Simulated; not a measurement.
# Al2CoO4: the cost of one run

Method: DFT PBE+U (U_eff = 3.3 eV on Co 3d), scalar-relativistic, plane waves, PAW.

## (1) The structure to begin with

The structure is cubic, space group Fd-3m (No. 227). The conventional cell has a = 8.080 Å, b = 8.080 Å, c = 8.080 Å, α = 90.00°, β = 90.00°, γ = 90.00°. Around Al (site symmetry -3m) lie 6 O at 1.91 Å. Around Co (site symmetry -43m) lie 4 O at 1.95 Å. O (site symmetry 3m) is surrounded by 3 Al at 1.91 Å and 1 Co at 1.95 Å.

Structure file:

```xyz
14
Lattice="0.0000 4.0402 4.0402 4.0402 0.0000 4.0402 4.0402 4.0402 0.0000" Properties=species:S:1:pos:R:3 pbc="T T T"
Al    3.0302    5.0503    3.0302
Al    5.0503    3.0302    3.0302
Al    3.0302    3.0302    5.0503
Al    5.0503    5.0503    5.0503
Co    0.0000    0.0000    0.0000
Co    2.0201    2.0201    2.0201
O     4.9333    3.1471    4.9333
O     6.9534    6.9534    6.9534
O     4.9333    4.9333    3.1471
O     3.1471    4.9333    4.9333
O     6.9534    5.1672    5.1672
O     5.1672    5.1672    6.9534
O     3.1471    3.1471    3.1471
O     5.1672    6.9534    5.1672
```

Starting moments: Co 3.00 μB.

## (2) First run, at the start cell

Contents of input.yaml:

```yaml
crystal:
  lattice:
    - [0.0, 4.0402036295, 4.0402036295]
    - [4.0402036295, 0.0, 4.0402036295]
    - [4.0402036295, 4.0402036295, 0.0]
  atoms:
    - { symbol: Al, position: [0.625, 0.125, 0.625] }
    - { symbol: Al, position: [0.125, 0.625, 0.625] }
    - { symbol: Al, position: [0.625, 0.625, 0.125] }
    - { symbol: Al, position: [0.625, 0.625, 0.625] }
    - { symbol: Co, position: [0.0, 0.0, 0.0], spin: 3.0 }
    - { symbol: Co, position: [0.25, 0.25, 0.25], spin: 3.0 }
    - { symbol: O, position: [0.38947184, 0.83158449, 0.38947184] }
    - { symbol: O, position: [0.86052816, 0.86052816, 0.86052816] }
    - { symbol: O, position: [0.38947184, 0.38947184, 0.83158449] }
    - { symbol: O, position: [0.83158449, 0.38947184, 0.38947184] }
    - { symbol: O, position: [0.41841551, 0.86052816, 0.86052816] }
    - { symbol: O, position: [0.86052816, 0.86052816, 0.41841551] }
    - { symbol: O, position: [0.38947184, 0.38947184, 0.38947184] }
    - { symbol: O, position: [0.86052816, 0.41841551, 0.86052816] }
basis:
  ecutwfc: 420
  ecutrho_ratio: 4
kpoints:
  mp_grid: { grid: [3, 3, 3] }
hamiltonian:
  xc: pbe
  hubbard: { sites: [{ species: Co, l: d, u_eff: 3.3 }] }
scf:
  occupations: { method: gaussian, width: 0.05 }
output:
  forces: true
  stress: true
  eigenvalues: true
  populations: true
  hubbard: { sites: [{ species: Co, l: d }] }
magnetization:
  spin_polarized: true
```

Launch:

```
> dft run input.yaml --threads 4 --pin off --max-ram 10240MiB --backend cpu --events-out ev --progress --plain --runs-dir out
```

What time and memory should one allow on 4 threads of Arm Neoverse V2, shared host?

About 3.8 s, with a peak of 0.66 GiB.
